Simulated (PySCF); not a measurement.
# SrSe⁺: changing the method

Starting from one script, swap the method and compare what comes out for SrSe⁺.

Program: PySCF 2.14.0. Level of theory: each script names its method and basis. These are calculated values, not measurements.

6 further runs of the same task are left out: 1 for a known fault of the program, 5 that didn't finish.

## Step 1: Starting geometry

SrSe⁺: 2 atoms, charge 1, spin multiplicity 2.

Bond lengths: Sr1–Se2 2.448 Å.

## Step 2: The run that the others are compared with

Contents of input.py:

```python
from pyscf import gto, scf, mp

mol = gto.M(
    atom='Sr 0 0 0; Se 0 0 2.448',
    basis='crenbl',
    ecp={'Sr': 'crenbl', 'Se': 'crenbl'},
    charge=1,
    spin=1,
    verbose=3,
)
mf = scf.UHF(mol)
mf.kernel()
mp.MP2(mf).kernel()
mf.dip_moment()
print('orbital energies (hartree):', [e[max(0, n-3):n+3].round(4) for e, n in zip(mf.mo_energy, mol.nelec)])
```

Started as:

```
> python input.py
```

Standard output:

```text
WARN: HOMO -0.401091464756332 >= LUMO -0.401091464756332

converged SCF energy = -161.448839321503  <S^2> = 0.76332819  2S+1 = 2.0132841
E(UMP2) = -161.76934807418  E_corr = -0.32050875267719
E(SCS-UMP2) = -161.743119046885  E_corr = -0.294279725382946

WARN: System has nonzero charge 1; the dipole moment is origin-dependent.
Location of origin: [0. 0. 0.]

Dipole moment(X, Y, Z, Debye):  0.00000,  0.00000, -8.34815
orbital energies (hartree): [array([-0.5365, -0.4887, -0.4857, -0.1948, -0.1197, -0.1143]), array([-0.924 , -0.4559, -0.4481, -0.1952, -0.1559, -0.1155])]
```

Run time: 1.2 s. Hardware: 1 thread, shared host.

In short: E(SCF) = -161.448839 Eh, E(MP2) − E(SCF) = -0.32051 Eh, ⟨S²⟩ = 0.763.

The bond length is a typed value, not an optimised one. The dipole of an ion depends on the origin.

## Step 3: Gradient

Edit 1 changes step after the SCF: mp2 → gradient.

Changes to input.py since step 2:

```diff
@@ -1,2 +1,2 @@
-from pyscf import gto, scf, mp
+from pyscf import gto, scf
 
@@ -12,3 +12,3 @@
 mf.kernel()
-mp.MP2(mf).kernel()
+mf.nuc_grad_method().kernel()
 mf.dip_moment()
```

Started as:

```
> python input.py
```

Standard output:

```text
WARN: HOMO -0.401091464756332 >= LUMO -0.401091464756332

converged SCF energy = -161.448839321503  <S^2> = 0.76332819  2S+1 = 2.0132841
--------------- UHF gradients ---------------
         x                y                z
0 Sr    -0.0000000000    -0.0000000000     0.1648235903
1 Se     0.0000000000     0.0000000000    -0.1648235903
----------------------------------------------

WARN: System has nonzero charge 1; the dipole moment is origin-dependent.
Location of origin: [0. 0. 0.]

Dipole moment(X, Y, Z, Debye):  0.00000,  0.00000, -8.34815
orbital energies (hartree): [array([-0.5365, -0.4887, -0.4857, -0.1948, -0.1197, -0.1143]), array([-0.924 , -0.4559, -0.4481, -0.1952, -0.1559, -0.1155])]
```

It took 1.5 s on 1 thread, shared host.

Outcome: E(SCF) = -161.448839 Eh (no change), ⟨S²⟩ = 0.763, gradient on the second atom -0.1648 Eh/bohr.

## Step 4: RHF

Edit 2 changes SCF type: UHF → RHF.

Contents of input.py:

```python
from pyscf import gto, scf, mp

mol = gto.M(
    atom='Sr 0 0 0; Se 0 0 2.448',
    basis='crenbl',
    ecp={'Sr': 'crenbl', 'Se': 'crenbl'},
    charge=1,
    spin=1,
    verbose=3,
)
mf = scf.RHF(mol)
mf.kernel()
mp.MP2(mf).kernel()
mf.dip_moment()
print('orbital energies (hartree):', mf.mo_energy[..., max(0, mol.nelec[1]-3):mol.nelec[0]+3].round(4))
```

Started as:

```
> python input.py
```

Standard output:

```text
converged SCF energy = -161.447945938349

WARN: RMP2 method does not support ROHF method. ROHF object is converted to UHF object and UMP2 method is called.

E(UMP2) = -161.76859630622  E_corr = -0.320650367871022
E(SCS-UMP2) = -161.742358706912  E_corr = -0.29441276856292

WARN: System has nonzero charge 1; the dipole moment is origin-dependent.
Location of origin: [0. 0. 0.]

Dipole moment(X, Y, Z, Debye): -0.00000,  0.00000, -8.50028
orbital energies (hartree): [-0.9731 -0.4694 -0.4675 -0.3258 -0.1957 -0.1178 -0.1151]
```

Run time: 1.1 s. Hardware: 1 thread, shared host.

Outcome: E(SCF) = -161.447946 Eh (+0.0243 eV from the base), E(MP2) − E(SCF) = -0.32065 Eh.

On these ROHF orbitals the MP2 class gives a UMP2 expression without the singles term, not ROMP2.

## Step 5: Stability test

Edit 3 changes step after the SCF: mp2 → stability.

Changes to input.py since step 2:

```diff
@@ -1,2 +1,2 @@
-from pyscf import gto, scf, mp
+from pyscf import gto, scf
 
@@ -12,3 +12,3 @@
 mf.kernel()
-mp.MP2(mf).kernel()
+mf.stability(internal=True, external=True)
 mf.dip_moment()
```

Started as:

```
> python input.py
```

Standard output:

```text
WARN: HOMO -0.401091464756332 >= LUMO -0.401091464756332

converged SCF energy = -161.448839321503  <S^2> = 0.76332819  2S+1 = 2.0132841
<class 'pyscf.scf.uhf.UHF'> wavefunction is stable in the internal stability analysis
<class 'pyscf.scf.uhf.UHF'> wavefunction is stable in the real -> complex stability analysis
<class 'pyscf.scf.uhf.UHF'> wavefunction is stable in the UHF/UKS -> GHF/GKS stability analysis

WARN: System has nonzero charge 1; the dipole moment is origin-dependent.
Location of origin: [0. 0. 0.]

Dipole moment(X, Y, Z, Debye):  0.00000,  0.00000, -8.34815
orbital energies (hartree): [array([-0.5365, -0.4887, -0.4857, -0.1948, -0.1197, -0.1143]), array([-0.924 , -0.4559, -0.4481, -0.1952, -0.1559, -0.1155])]
```

Wall time 2.1 s (1 thread, shared host).

Outcome: E(SCF) = -161.448839 Eh (no change), ⟨S²⟩ = 0.763, internal stable; real -> complex stable; UHF/UKS -> GHF/GKS stable.

## Step 6: Population analysis

Edit 4 changes step after the SCF: mp2 → analyze.

Changes to input.py since step 2:

```diff
@@ -1,2 +1,2 @@
-from pyscf import gto, scf, mp
+from pyscf import gto, scf
 
@@ -12,3 +12,3 @@
 mf.kernel()
-mp.MP2(mf).kernel()
+mf.mulliken_pop()
 mf.dip_moment()
```

Started as:

```
> python input.py
```

Standard output:

```text
converged SCF energy = -161.448839321503  <S^2> = 0.76332819  2S+1 = 2.0132841
 ** Mulliken pop       alpha | beta **
pop of  0 Sr 4s       -0.75855 | -0.77061
pop of  0 Sr 5s        1.04375 | 1.05996
pop of  0 Sr 6s        0.71352 | 0.71069
pop of  0 Sr 7s        0.09680 | 0.18080
pop of  0 Sr 8s       -0.01426 | -0.02348
pop of  0 Sr 4px      -0.03715 | -0.03716
pop of  0 Sr 4py      -0.03702 | -0.03666
pop of  0 Sr 4pz      -0.03802 | -0.03781
pop of  0 Sr 5px       0.58185 | 0.58198
pop of  0 Sr 5py       0.58003 | 0.57538
pop of  0 Sr 5pz       0.58946 | 0.58652
pop of  0 Sr 6px       0.45007 | 0.44990
pop of  0 Sr 6py       0.45127 | 0.45348
pop of  0 Sr 6pz       0.45021 | 0.45327
pop of  0 Sr 7px       0.04119 | 0.05213
pop of  0 Sr 7py       0.03264 | 0.01268
pop of  0 Sr 7pz      -0.00933 | -0.00552
pop of  0 Sr 8px      -0.00388 | -0.00317
pop of  0 Sr 8py      -0.00450 | -0.00117
pop of  0 Sr 8pz       0.00467 | 0.00615
pop of  1 Se 4s       -0.15104 | -0.15219
pop of  1 Se 5s        0.64420 | 0.65389
pop of  1 Se 6s        0.51650 | 0.50488
pop of  1 Se 4px      -0.01383 | -0.01191
pop of  1 Se 4py      -0.01469 | -0.00099
pop of  1 Se 4pz      -0.01459 | -0.01270
pop of  1 Se 5px       0.46325 | 0.40198
pop of  1 Se 5py       0.48789 | 0.03381
pop of  1 Se 5pz       0.47553 | 0.41812
pop of  1 Se 6px       0.51853 | 0.48904
pop of  1 Se 6py       0.50442 | 0.04080
pop of  1 Se 6pz       0.45160 | 0.42839
pop of  1 Se 3dxy      0.01678 | 0.01689
pop of  1 Se 3dyz      0.01675 | 0.01686
pop of  1 Se 3dz^2     0.01677 | 0.01683
pop of  1 Se 3dxz      0.01681 | 0.01685
pop of  1 Se 3dx2-y2    0.01678 | 0.01689
pop of  1 Se 4dxy      0.18982 | 0.19079
pop of  1 Se 4dyz      0.18956 | 0.19051
pop of  1 Se 4dz^2     0.18969 | 0.19027
pop of  1 Se 4dxz      0.19013 | 0.19049
pop of  1 Se 4dx2-y2    0.18982 | 0.19079
pop of  1 Se 5dxy      0.48825 | 0.49084
pop of  1 Se 5dyz      0.48761 | 0.49016
pop of  1 Se 5dz^2     0.48783 | 0.48933
pop of  1 Se 5dxz      0.48879 | 0.48969
pop of  1 Se 5dx2-y2    0.48825 | 0.49084
pop of  1 Se 6dxy      0.30516 | 0.30148
pop of  1 Se 6dyz      0.30604 | 0.30238
pop of  1 Se 6dz^2     0.30526 | 0.30318
pop of  1 Se 6dxz      0.30424 | 0.30294
pop of  1 Se 6dx2-y2    0.30516 | 0.30149
In total            13.00000 | 12.00000
 ** Mulliken atomic charges   ( Nelec_alpha | Nelec_beta ) **
charge of  0Sr =      1.65990  (     4.13272      4.20737 )
charge of  1Se =     -0.65990  (     8.86728      7.79263 )

WARN: System has nonzero charge 1; the dipole moment is origin-dependent.
Location of origin: [0. 0. 0.]

Dipole moment(X, Y, Z, Debye):  0.00000,  0.00000, -8.34815
orbital energies (hartree): [array([-0.5365, -0.4887, -0.4857, -0.1948, -0.1197, -0.1143]), array([-0.924 , -0.4559, -0.4481, -0.1952, -0.1559, -0.1155])]
```

Wall time 0.87 s (1 thread, shared host).

Outcome: E(SCF) = -161.448839 Eh (no change), ⟨S²⟩ = 0.763.

## Step 7: Side by side

```tsv
run	E(SCF) (hartree)	from base (eV)	after the SCF
base	-161.448839	0	MP2 correlation -8.721 eV
gradient	-161.448839	0.0000	n/a
RHF	-161.447946	+0.0243	MP2 correlation -8.725 eV
stability test	-161.448839	0.0000	stable
population analysis	-161.448839	0.0000	n/a
```

Wall time on 1 thread, shared host, start-up included: base 1.2 s; gradient 1.5 s; RHF 1.1 s; stability test 2.1 s; population analysis 0.87 s.

What this shows: Total energies from different bases, Hamiltonians or methods carry different errors, so properties are taken as differences within one set-up.
